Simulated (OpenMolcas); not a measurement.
# Sm²⁺ among point charges: CASSCF levels and susceptibility

How does a field of 6 point charges split the states of Sm²⁺, and what χT follows?

The numbers are computed with OpenMolcas 26.06 (state-averaged CASSCF, spin-orbit coupling by RASSI with atomic mean-field integrals), except any that are marked as measured or tabulated.

**1. The atom as given**

* Species: Sm²⁺ (samarium, Z = 62, 60 electrons)
* Basis: ANO-RCC-VDZP [7s6p4d2f1g], 68 functions
* Scalar Hamiltonian: DKH2, point nucleus
* Inactive shells: 1s 2s 2p 3s 3p 3d 4s 4p 4d 5s 5p
* Active space: 6 electrons in 7 orbitals (4f)
* Some configurations of this space: 4f6
* Orbitals: optimised for the highest spin of each parity, averaged over all roots

Outer shells as boxes (Hund's rule):

4f6
```
4f [↑ ][↑ ][↑ ][↑ ][↑ ][↑ ][  ]
```

The ion sits among 6 point charges of -1.5 e arranged as an octahedron (Oh), 2.63 Å from the ion.

Each step is its own input file, run in one work folder so that later steps find the files of earlier ones. Labels, J, g values, rates, χT and fits are worked out afterwards by a script from the matrices that RASSI stores. The input lists half of the charges; inversion (Group=XYZ) makes the rest.

**2. GATEWAY and SEWARD: basis and integrals**

Contents of a.inp:

```
&GATEWAY
Coord
1

Sm 0.0 0.0 0.0
Basis=ANO-RCC-VDZP
Group=XYZ
NoMove
AngMom=0.0 0.0 0.0
AMFI
XField
3 Angstrom 0
2.630000 0.000000 0.000000 -1.500000
0.000000 2.630000 0.000000 -1.500000
0.000000 0.000000 2.630000 -1.500000
&SEWARD
```

Started as:

```console
> OMP_NUM_THREADS=1 MOLCAS_MEM=2252 MOLCAS_PROJECT=a pymolcas a.inp > a.log
```

Standard output:

```text
Basis set label: SM.ANO-RCC...7S6P4D2F1G.

      Electronic valence basis set:
      ------------------
      Associated Effective Charge  62.000000 au
      Associated Actual Charge     62.000000 au
      Nuclear Model: Point charge

      Shell  nPrim  nBasis  Cartesian Spherical Contaminant
         s      25       7        X
         p      22       6        X
         d      15       4                 X
         f      11       2                 X
         g       4       1                 X
                  Relativistic Douglas-Kroll-Hess integrals:
                    - DKH order of Hamiltonian: 2
                    - DKH order of Properties : 0
                  Atomic mean-field integrals
```

**3. Reference wave functions, septets of even parity, 7 roots**

Contents of a.inp:

```
&RASSCF
FileOrb=start.orb
Symmetry=1
Spin=7
nActEl=6 0 0
Inactive=15 12
Ras2=0 7
CIRoot=7 7 1
SDav=7
CIMx=300
Iter=120 100
PrWF=0.3
OrbListing=Nothing
MaxOrb=0
>>> COPY $Project.JobIph JOB001
```

Started as:

```console
> OMP_NUM_THREADS=1 MOLCAS_MEM=2252 MOLCAS_PROJECT=a pymolcas a.inp > a.log
```

start.orb holds the contracted functions of the basis, ordered by shell, or the orbitals of the step before.

Standard output, cut to the lines that bear on the results:

```text
[...]
      Number of active orbitals                  7
[...]
      Spin quantum number                      3.0
[...]
      Active orbitals                            0   7
[...]
      Number of CSFs                             7
      Number of root(s) required                 7
[...]
      Convergence after 10 iterations
[...]
      Natural orbitals and occupation numbers for root  1
      sym 2:   1.000000   1.000000   1.000000  -0.000000   1.000000   1.000000   1.000000
      Natural orbitals and occupation numbers for root  2
      sym 2:   1.000000   1.000000   0.000000   1.000000   1.000000   1.000000   1.000000
      Natural orbitals and occupation numbers for root  3
      sym 2:   1.000000   1.000000   1.000000   0.000000   1.000000   1.000000   1.000000
::    RASSCF root number  1 Total energy: -10421.50310741
::    RASSCF root number  2 Total energy: -10421.50310741
::    RASSCF root number  3 Total energy: -10421.50310741
::    RASSCF root number  4 Total energy: -10421.50190575
::    RASSCF root number  5 Total energy: -10421.50190575
::    RASSCF root number  6 Total energy: -10421.50190575
::    RASSCF root number  7 Total energy: -10421.50074649
```

**4. CASSCF: quintets of even parity, 140 roots**

Contents of a.inp:

```
&RASSCF
FileOrb=start.orb
Symmetry=1
Spin=5
nActEl=6 0 0
Inactive=15 12
Ras2=0 7
CIRoot=140 140 1
SDav=140
CIMx=300
Iter=120 100
PrWF=0.3
OrbListing=Nothing
MaxOrb=0
CIOnly
>>> COPY $Project.JobIph JOB002
```

Standard output, cut to the lines that bear on the results:

```text
[...]
      Number of active orbitals                  7
[...]
      Spin quantum number                      2.0
[...]
      Active orbitals                            0   7
[...]
      Number of CSFs                           140
      Number of root(s) required               140
[...]
      Natural orbitals and occupation numbers for root  1
      sym 2:   0.919296   0.896289   0.766178   0.909606   0.766206   0.832929   0.909496
      Natural orbitals and occupation numbers for root  2
      sym 2:   0.832666   0.895986   0.766432   0.766231   0.919598   0.909001   0.910086
      Natural orbitals and occupation numbers for root  3
      sym 2:   0.766430   0.896031   0.909838   0.766197   0.909250   0.919556   0.832698
::    RASSCF root number  1 Total energy: -10421.40381604
::    RASSCF root number  2 Total energy: -10421.40381604
::    RASSCF root number  3 Total energy: -10421.40381604
[...]
::    RASSCF root number 27 Total energy: -10421.38414768
::    RASSCF root number 28 Total energy: -10421.38414768
::    RASSCF root number 29 Total energy: -10421.38341904
::    RASSCF root number 30 Total energy: -10421.38341904
```

CIOnly: the orbitals of an earlier block are kept, and only the CI is solved.

**5. Reference wave functions, triplets of even parity, 162 roots**

Contents of a.inp:

```
&RASSCF
FileOrb=start.orb
Symmetry=1
Spin=3
nActEl=6 0 0
Inactive=15 12
Ras2=0 7
CIRoot=162 162 1
SDav=588
CIMx=300
Iter=120 100
PrWF=0.3
OrbListing=Nothing
MaxOrb=0
CIOnly
>>> COPY $Project.JobIph JOB003
```

Standard output, cut to the lines that bear on the results:

```text
[...]
      Number of active orbitals                  7
[...]
      Spin quantum number                      1.0
[...]
      Active orbitals                            0   7
[...]
      Number of CSFs                           588
      Number of root(s) required               162
[...]
      Natural orbitals and occupation numbers for root  1
      sym 2:   0.870409   0.864446   0.836400   0.842370   0.840874   0.867556   0.877945
      Natural orbitals and occupation numbers for root  2
      sym 2:   0.870723   0.867450   0.836555   0.840736   0.842422   0.877765   0.864350
      Natural orbitals and occupation numbers for root  3
      sym 2:   0.875744   0.862494   0.842876   0.839924   0.868926   0.838298   0.871739
::    RASSCF root number  1 Total energy: -10421.32019426
::    RASSCF root number  2 Total energy: -10421.32019426
::    RASSCF root number  3 Total energy: -10421.32019426
[...]
::    RASSCF root number 27 Total energy: -10421.31171473
::    RASSCF root number 28 Total energy: -10421.31163697
::    RASSCF root number 29 Total energy: -10421.31163697
::    RASSCF root number 30 Total energy: -10421.31163697
```

CIOnly: the orbitals of an earlier block are kept, and only the CI is solved.

**6. Reference wave functions, singlets of even parity, 162 roots**

Contents of a.inp:

```
&RASSCF
FileOrb=start.orb
Symmetry=1
Spin=1
nActEl=6 0 0
Inactive=15 12
Ras2=0 7
CIRoot=162 162 1
SDav=490
CIMx=300
Iter=120 100
PrWF=0.3
OrbListing=Nothing
MaxOrb=0
CIOnly
>>> COPY $Project.JobIph JOB004
```

Standard output, cut to the lines that bear on the results:

```text
[...]
      Number of active orbitals                  7
[...]
      Spin quantum number                      0.0
[...]
      Active orbitals                            0   7
[...]
      Number of CSFs                           490
      Number of root(s) required               162
[...]
      Natural orbitals and occupation numbers for root  1
      sym 2:   0.870880   0.857081   0.843427   0.843427   0.843427   0.870880   0.870880
      Natural orbitals and occupation numbers for root  2
      sym 2:   1.017647   0.990139   0.971093   0.464074   0.507426   1.030839   1.018782
      Natural orbitals and occupation numbers for root  3
      sym 2:   1.027239   0.990139   0.830945   0.324001   0.787588   1.013979   1.026108
::    RASSCF root number  1 Total energy: -10421.28245771
::    RASSCF root number  2 Total energy: -10421.27915815
::    RASSCF root number  3 Total energy: -10421.27915815
[...]
::    RASSCF root number 27 Total energy: -10421.27350677
::    RASSCF root number 28 Total energy: -10421.27350677
::    RASSCF root number 29 Total energy: -10421.27350677
::    RASSCF root number 30 Total energy: -10421.27340071
```

CIOnly: the orbitals of an earlier block are kept, and only the CI is solved.

**7. State interaction with spin-orbit coupling**

Contents of a.inp:

```
&RASSI
NrOfJobIphs=3 7 86 75
1 2 3 4 5 6 7
1 2 3 4 5 6 7 8 9 10 11 12 13 14 15 16 17 18 19 20 21 22 23 24 25 26 27
28 29 30 31 32 33 34 35 36 37 38 39 40 41 42 43 44 45 46 47 48 49 50 51
52 53 54 55 56 57 58 59 60 61 62 63 64 65 66 67 68 69 70 71 72 73 74 75
76 77 78 79 80 81 82 83 84 85 86
1 2 3 4 5 6 7 8 9 10 11 12 13 14 15 16 17 18 19 20 21 22 23 24 25 26 27
28 29 30 31 32 33 34 35 36 37 38 39 40 41 42 43 44 45 46 47 48 49 50 51
52 53 54 55 56 57 58 59 60 61 62 63 64 65 66 67 68 69 70 71 72 73 74 75
IphNames
JOB001
JOB002
JOB003
EJob
SpinOrbit
DIPRint=1.0
SOCoupling=1000.0
Subsets=2
Property=9
'ANGMOM' 1 'ANGMOM' 2 'ANGMOM' 3 'MLTPL  1' 1 'MLTPL  1' 2 'MLTPL  1' 3
'AMFI' 1 'AMFI' 2 'AMFI' 3
SOProperty=3
'ANGMOM' 1 'ANGMOM' 2 'ANGMOM' 3
```

Started as:

```console
> OMP_NUM_THREADS=1 MOLCAS_MEM=2252 MOLCAS_PROJECT=a pymolcas a.inp > a.log
```

Standard output, cut to the lines that bear on the results:

```text
SPIN-FREE ENERGIES:
  (Shifted by EMIN (a.u.) =     -10421.5031074135)
 SF State       Relative EMIN(au)   Rel lowest level(eV)    D:o, cm**(-1)      L_eff
     1             0.0000000000        0.0000000000              0.0000         3.0
     2             0.0000000000        0.0000000000              0.0000         3.0
     3             0.0000000000        0.0000000000              0.0000         3.0
     4             0.0012016663        0.0326990070            263.7353         3.0
     5             0.0012016663        0.0326990070            263.7353         3.0
     6             0.0012016663        0.0326990070            263.7353         3.0
     7             0.0023609258        0.0642440637            518.1633         3.0
     8             0.0992913745        2.7018559416          21791.9378         2.0
     9             0.0992913745        2.7018559416          21791.9378         2.0
    10             0.0992913745        2.7018559416          21791.9378         2.0
[...]
Eigenvalues of complex Hamiltonian:
   -----------------------------------
  (Shifted by EMIN (a.u.) =     -10421.5031074135)
 SO State       Relative EMIN(au)   Rel lowest level(eV)    D:o, cm**(-1)     J-value
     1            -0.0130600730        0.0000000000              0.0000         0.1
     2            -0.0118061542        0.0341208680            275.2034         0.7
     3            -0.0118061542        0.0341208675            275.2034         0.7
     4            -0.0118061542        0.0341208682            275.2034         1.0
     5            -0.0098569930        0.0871602477            702.9948         1.9
     6            -0.0098569930        0.0871602472            702.9948         1.2
     7            -0.0092636592        0.1033056813            833.2165         1.8
     8            -0.0092636592        0.1033056811            833.2165         1.8
     9            -0.0092636592        0.1033056810            833.2165         1.1
    10            -0.0065796931        0.1763401210           1422.2790         2.4
    11            -0.0063053277        0.1838059822           1482.4952         2.4
[...]
```

Time for these steps: 1.8 min (1 thread of Arm Neoverse V1, shared host).

States without spin-orbit coupling:

```
state  degeneracy  E (cm-1)  free-ion L (%)
  7T1           3         0         F (100)
  7T2           3       264         F (100)
  7A2           1       518         F (100)
  5T2           3     21792         D (100)
   5E           2     21893         D (100)
  5T2           3     24775         L (100)
   5E           2     24803         L (100)
  5T1           3     24886         L (100)
  5T2           3     25001          L (99)
   5E           2     25252          L (99)
  5T1           3     25264          L (99)
  5A1           1     25284          L (99)
  5A1           1     26017          G (99)
  5T1           3     26068          G (99)
   5E           2     26109          G (99)
  5T2           3     26269          G (99)
  5T1           3     30022         H (100)
  5T2           3     30136         H (100)
   5E           2     30373         H (100)
  5T1           3     30424         H (100)
  5A2           1     34461          I (96)
  5T2           3     34478          I (98)
   5E           2     34490         I (100)
  5T2           3     34562          I (92)
```

With spin-orbit coupling:

```csv
E (cm-1),Degeneracy,Label,2S+1,J,abs mJ (%)
0.0,1,A1,7,0.11,0 (100)
275.2,3,T1,7,1.05,1 (66)
703.0,2,E,7,2.01,2 (50)
833.2,3,T2,7,2.06,1 (66)
1422,1,A2,7,3.01,2 (100)
1482,3,T2,7,2.99,1 (42)
1510,3,T1,7,3.01,3 (41)
2176,3,T2,7,3.99,3 (58)
2312,2,E,7,4.01,2 (50)
2352,3,T1,7,4.00,1 (58)
2395,1,A1,7,4.01,0 (58)
3115,3,T1,7,4.99,3 (58)
3133,2,E,7,5.00,2 (50)
3190,3,T2,7,5.03,2 (33)
3263,3,T1,7,5.01,5 (35)
4077,2,E,7,5.99,0 (44)
4090,3,T2,7,5.99,1 (53)
4121,1,A2,7,5.99,2 (69)
4251,3,T2,7,5.97,5 (41)
4274,3,T1,7,5.98,4 (33)
4293,1,A1,7,5.99,4 (87)
18816,1,A1,5,0.01,0 (100)
20010,3,T1,5,1.00,1 (67)
22053,3,T2,5,2.00,1 (67)
```

The table of states holds 24 of 69 computed; the rest, higher up, is left out.

Powder χT (cm³ K/mol): 0.02 at 2 K, 0.04 at 5 K, 0.08 at 10 K, 0.15 at 20 K, 0.38 at 50 K, 0.74 at 100 K, 1.03 at 150 K, 1.24 at 200 K, 1.40 at 250 K, 1.53 at 300 K.

**8. Summary of results**

```
                                            quantity                            value
                                              method                           CASSCF
                              spin-free ground state  7T1, 3-fold in its orbital part
first state of the same spin within the active space                  7T2 at 264 cm⁻¹
                                        lowest level                        1-fold A1
                                          next level                       275.2 cm⁻¹
                                         χT at 300 K                   1.53 cm³ K/mol
                           effective moment at 300 K                          3.50 μB
```

**Reading.** The spin-free ground state (7T1) comes to 100 % from free-ion F terms and keeps the highest spin of the shell. The quintets, triplets, singlets rest on orbitals optimised for another spin in at least one step, which raises them against the optimised states. Not all states of the active space went into the spin-orbit step. High states of lower spin are left out of the spin-orbit mixing, and CASSCF puts spin-flip levels too high. Point charges carry no covalency, so the field is a model and not that of real ligands.
